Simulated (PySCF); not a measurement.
# CH5B2FO: NMR shifts at several levels of theory, part 2 of 2

PySCF 2.14.0. Atoms count from 0. Earlier steps stand in the parts before.

### Step 9. NMR shieldings: LC-wPBE/pcSseg-2

What the job is given:

```
{"job": {"kind": "nmr", "xc": "LC-wPBE", "basis": "pcSseg-2", "pop": false}, "charge": 0, "multiplicity": 1}
C     -1.586990     0.037528    -0.289185
B     -0.335574    -0.695124     0.294586
O      0.892172    -0.144748     0.233614
B      2.061917     0.480358     0.133340
F      2.797160     0.291301    -0.952714
H     -1.364962     1.013971    -0.743001
H     -2.070361    -0.606687    -1.043742
H     -2.341170     0.172529     0.505025
H     -0.416003    -1.784019     0.823929
H      2.469738     1.207414     1.003294
```

Level: GIAO LC-wPBE/pcSseg-2 NMR shielding, non-relativistic, gas phase.

The program printed:

```text
coarse grid: 8536 points
cycle   1  E = -265.8644869226  dE =  5.908e-01  |g| = 7.842e-01  |ddm| = 1.980e+00
cycle   2  E = -265.8748127943  dE = -1.033e-02  |g| = 8.397e-01  |ddm| = 6.997e-01
cycle   3  E = -265.9765674862  dE = -1.018e-01  |g| = 4.759e-02  |ddm| = 3.298e-01
cycle   4  E = -265.9772383562  dE = -6.709e-04  |g| = 2.894e-02  |ddm| = 6.612e-02
cycle   5  E = -265.9774025657  dE = -1.642e-04  |g| = 8.996e-03  |ddm| = 1.963e-02
cycle   6  E = -265.9774169399  dE = -1.437e-05  |g| = 2.758e-03  |ddm| = 6.085e-03
cycle   7  E = -265.9774186711  dE = -1.731e-06  |g| = 6.393e-04  |ddm| = 2.768e-03
final grid: 83296 points
cycle   8  E = -265.9751371472  dE = -1.463e-04  |g| = 5.397e-03  |ddm| = 5.773e-02
cycle   9  E = -265.9751389538  dE = -1.807e-06  |g| = 4.726e-03  |ddm| = 4.532e-03
cycle  10  E = -265.9751420577  dE = -3.104e-06  |g| = 5.731e-04  |ddm| = 2.013e-03
cycle  11  E = -265.9751421503  dE = -9.265e-08  |g| = 2.456e-04  |ddm| = 5.353e-04
cycle  12  E = -265.9751421632  dE = -1.291e-08  |g| = 3.892e-05  |ddm| = 1.709e-04
cycle  13  E = -265.9751421638  dE = -6.115e-10  |g| = 2.110e-05  |ddm| = 5.974e-05
converged SCF energy = -265.9751421638

GIAO shielding tensors (ppm)
atom      isotropic    diamagn.    paramagn.     s11        s22        s33       span
  0 C      177.681     242.980     -65.299    157.940    179.249    195.853     37.913
  1 B       48.476     193.920    -145.444    -18.089     61.691    101.825    119.914
  2 O       74.641     404.323    -329.681     13.608     63.102    147.214    133.606
  3 B       78.038     193.353    -115.316     65.131     75.519     93.463     28.333
  4 F      258.352     468.638    -210.286    102.291    286.075    386.691    284.400
  5 H       30.926      30.780       0.146     27.357     29.535     35.886      8.529
  6 H       30.553      28.859       1.694     27.344     28.231     36.084      8.740
  7 H       30.561      28.862       1.699     27.333     28.228     36.122      8.788
  8 H       25.900      28.927      -3.028     24.451     25.044     28.203      3.752
  9 H       26.677      28.269      -1.592     24.097     26.247     29.685      5.588
```

Run time: 35 s. Hardware: 1 thread of Arm Neoverse V1, shared host; peak memory 0.92 GiB.

In short: δ C0 10.6, B1 50.5, B3 20.9, O2 258.0, H8 5.42, H9 4.64 ppm.

### Step 10. Shielding tensors: PBE0/STO-3G

The job, as its differences from that of step 9:

```diff
@@ -1,2 +1,2 @@
-{"job": {"kind": "nmr", "xc": "LC-wPBE", "basis": "pcSseg-2", "pop": false}, "charge": 0, "multiplicity": 1}
+{"job": {"kind": "nmr", "xc": "PBE0", "basis": "STO-3G", "pop": true}, "charge": 0, "multiplicity": 1}
 C     -1.586990     0.037528    -0.289185
```

Level: GIAO PBE0/STO-3G NMR shielding, non-relativistic, gas phase.

The program printed:

```text
coarse grid: 8536 points
cycle   1  E = -262.1087425451  dE =  4.853e-01  |g| = 5.770e-01  |ddm| = 3.772e+00
cycle   2  E = -262.0457344308  dE =  6.301e-02  |g| = 8.157e-01  |ddm| = 1.615e+00
cycle   3  E = -262.2227314476  dE = -1.770e-01  |g| = 1.037e-01  |ddm| = 8.790e-01
cycle   4  E = -262.2257577078  dE = -3.026e-03  |g| = 2.536e-02  |ddm| = 1.522e-01
cycle   5  E = -262.2259364219  dE = -1.787e-04  |g| = 6.047e-03  |ddm| = 3.493e-02
cycle   6  E = -262.2259484885  dE = -1.207e-05  |g| = 3.179e-04  |ddm| = 8.501e-03
cycle   7  E = -262.2259485217  dE = -3.318e-08  |g| = 9.464e-05  |ddm| = 5.987e-04
final grid: 83296 points
cycle   8  E = -262.1997021612  dE = -2.256e-06  |g| = 7.259e-03  |ddm| = 1.668e-02
cycle   9  E = -262.1996887536  dE =  1.341e-05  |g| = 1.019e-02  |ddm| = 1.923e-02
cycle  10  E = -262.1997168914  dE = -2.814e-05  |g| = 8.034e-04  |ddm| = 1.145e-02
cycle  11  E = -262.1997170974  dE = -2.059e-07  |g| = 9.836e-05  |ddm| = 1.131e-03
cycle  12  E = -262.1997171006  dE = -3.218e-09  |g| = 2.383e-05  |ddm| = 1.537e-04
cycle  13  E = -262.1997171008  dE = -1.477e-10  |g| = 6.735e-06  |ddm| = 3.102e-05
converged SCF energy = -262.1997171008

GIAO shielding tensors (ppm)
atom      isotropic    diamagn.    paramagn.     s11        s22        s33       span
  0 C      223.869     245.389     -21.520    212.094    228.214    231.300     19.205
  1 B       85.033     199.285    -114.252     41.109     85.762    128.229     87.119
  2 O      195.331     385.678    -190.347      9.722    259.455    316.815    307.093
  3 B      111.086     202.416     -91.330     90.726    116.322    126.210     35.484
  4 F      298.072     452.745    -154.673    130.575    206.497    557.145    426.571
  5 H       31.951      31.166       0.784     27.373     30.015     38.463     11.090
  6 H       31.747      29.551       2.196     27.892     28.518     38.832     10.939
  7 H       31.740      29.534       2.206     27.889     28.534     38.797     10.908
  8 H       27.414      31.161      -3.746     25.996     26.526     29.721      3.725
  9 H       28.193      30.346      -2.152     26.578     27.290     30.712      4.134
```

It took 2 s on 1 thread of Arm Neoverse V1, shared host; peak memory 0.43 GiB.

In short: δ C0 10.8, B1 43.7, B3 17.7, O2 146.4, H8 5.19, H9 4.41 ppm.

### Step 11. Nuclear shieldings: PBE0/6-31G

The job, as its differences from that of step 10:

```diff
@@ -1,2 +1,2 @@
-{"job": {"kind": "nmr", "xc": "PBE0", "basis": "STO-3G", "pop": true}, "charge": 0, "multiplicity": 1}
+{"job": {"kind": "nmr", "xc": "PBE0", "basis": "6-31G", "pop": true}, "charge": 0, "multiplicity": 1}
 C     -1.586990     0.037528    -0.289185
```

Method: GIAO PBE0/6-31G NMR shielding, non-relativistic, gas phase.

The program printed:

```text
coarse grid: 8536 points
cycle   1  E = -265.5745734707  dE =  4.941e-01  |g| = 7.337e-01  |ddm| = 2.790e+00
cycle   2  E = -265.4622006312  dE =  1.124e-01  |g| = 1.083e+00  |ddm| = 1.223e+00
cycle   3  E = -265.6776001231  dE = -2.154e-01  |g| = 1.013e-01  |ddm| = 7.555e-01
cycle   4  E = -265.6795615796  dE = -1.961e-03  |g| = 3.475e-02  |ddm| = 9.556e-02
cycle   5  E = -265.6797575137  dE = -1.959e-04  |g| = 1.107e-02  |ddm| = 2.591e-02
cycle   6  E = -265.6797821353  dE = -2.462e-05  |g| = 1.095e-03  |ddm| = 8.818e-03
cycle   7  E = -265.6797824300  dE = -2.947e-07  |g| = 7.394e-05  |ddm| = 1.246e-03
final grid: 83296 points
cycle   8  E = -265.6559790164  dE = -8.361e-06  |g| = 6.636e-03  |ddm| = 1.347e-02
cycle   9  E = -265.6559699394  dE =  9.077e-06  |g| = 9.719e-03  |ddm| = 1.152e-02
cycle  10  E = -265.6559888228  dE = -1.888e-05  |g| = 1.103e-03  |ddm| = 6.786e-03
cycle  11  E = -265.6559891006  dE = -2.778e-07  |g| = 1.763e-04  |ddm| = 9.910e-04
cycle  12  E = -265.6559891070  dE = -6.387e-09  |g| = 4.201e-05  |ddm| = 1.655e-04
cycle  13  E = -265.6559891072  dE = -2.096e-10  |g| = 2.225e-05  |ddm| = 4.208e-05
converged SCF energy = -265.6559891072

GIAO shielding tensors (ppm)
atom      isotropic    diamagn.    paramagn.     s11        s22        s33       span
  0 C      187.835     251.532     -63.697    169.634    189.844    204.028     34.394
  1 B       71.211     192.229    -121.018     12.377     86.874    114.382    102.005
  2 O       78.168     401.926    -323.758     18.317     74.970    141.216    122.898
  3 B       95.926     195.524     -99.598     86.082     93.679    108.016     21.934
  4 F      242.339     467.712    -225.373     67.703    266.734    392.580    324.877
  5 H       31.950      30.852       1.098     28.261     30.477     37.112      8.851
  6 H       31.481      29.455       2.025     28.603     28.887     36.952      8.349
  7 H       31.517      29.458       2.060     28.673     28.969     36.910      8.237
  8 H       26.270      29.076      -2.806     24.880     25.241     28.688      3.808
  9 H       27.338      28.782      -1.443     25.302     26.297     30.417      5.115
```

Wall time 3.7 s (1 thread of Arm Neoverse V1, shared host); peak memory 0.43 GiB.

In short: δ C0 11.7, B1 42.0, B3 17.2, O2 240.3, H8 6.34, H9 5.27 ppm.

### Step 12. Comparing the runs: NMR shifts

Shifts (ppm) of some atoms, chosen among heavy atoms and hydrogens apart, with basis size and wall time:

| run | C0 | H8 | H9 | B1 | B3 | O2 | F4 | functions | time |
| --- | --- | --- | --- | --- | --- | --- | --- | --- | --- |
| PBE0/pcSseg-2 | 10.5 | 5.47 | 4.63 | 48.5 | 19.8 | 268.5 | -75.4 | 250 | 18 s |
| mPW1PW91/pcSseg-2 | 10.4 | 5.43 | 4.60 | 48.3 | 19.8 | 265.6 | -75.3 | 250 | 19 s |
| WP04/pcSseg-2 | 8.9 | 4.79 | 4.11 | 47.3 | 19.3 | 232.8 | -90.2 | 250 | 19 s |
| B97-2/pcSseg-2 | 9.9 | 5.35 | 4.54 | 46.3 | 18.9 | 255.6 | -80.1 | 250 | 19 s |
| BHandHLYP/pcSseg-2 | 10.2 | 5.20 | 4.43 | 49.0 | 20.7 | 247.0 | -66.9 | 250 | 18 s |
| CAM-B3LYP/pcSseg-2 | 10.4 | 5.39 | 4.61 | 50.1 | 20.4 | 268.3 | -67.4 | 250 | 25 s |
| wB97X-D/pcSseg-2 | 9.9 | 5.34 | 4.55 | 47.1 | 19.4 | 253.6 | -71.6 | 250 | 25 s |
| LC-wPBE/pcSseg-2 | 10.6 | 5.42 | 4.64 | 50.5 | 20.9 | 258.0 | -54.7 | 250 | 35 s |
| PBE0/STO-3G | 10.8 | 5.19 | 4.41 | 43.7 | 17.7 | 146.4 | 6.3 | 30 | 2 s |
| PBE0/6-31G | 11.7 | 6.34 | 5.27 | 42.0 | 17.2 | 240.3 | -65.0 | 55 | 3.7 s |

### Step 13. Outcome

This closing draws on all 2 parts.

| quantity | value |
| --- | --- |
| 13C shifts against TMS (PBE0/pcSseg-2) | 10.5 ppm |
| 1H shifts against TMS (PBE0/pcSseg-2, means over atoms taken as alike) | 5.47, 4.63, 0.61 ppm |
| 11B shifts against BF3·OEt2 (PBE0/pcSseg-2) | 48.5, 19.8 ppm |
| 17O shifts against H2O (PBE0/pcSseg-2) | 268.5 ppm |
| 19F shifts against CFCl3 (PBE0/pcSseg-2) | -75.4 ppm |
| range of the shift of O2 | 146.4 to 268.5 ppm |
| property runs in this session | 10, of which 0 failed and 1 gave unsound results |

What this shows: Single values in the summary come from the first run of each kind that ended normally (PBE0/pcSseg-2), which need not be the best level. At PBE0/pcSseg-2: The widest tensor belongs to F4: span 281 ppm, with a paramagnetic part of -218 ppm. Across the 10 runs the shift of O2 moves most, between 146.4 (PBE0/STO-3G) and 268.5 ppm (PBE0/pcSseg-2). A minimal basis is unusable for shieldings, so that end is no result.
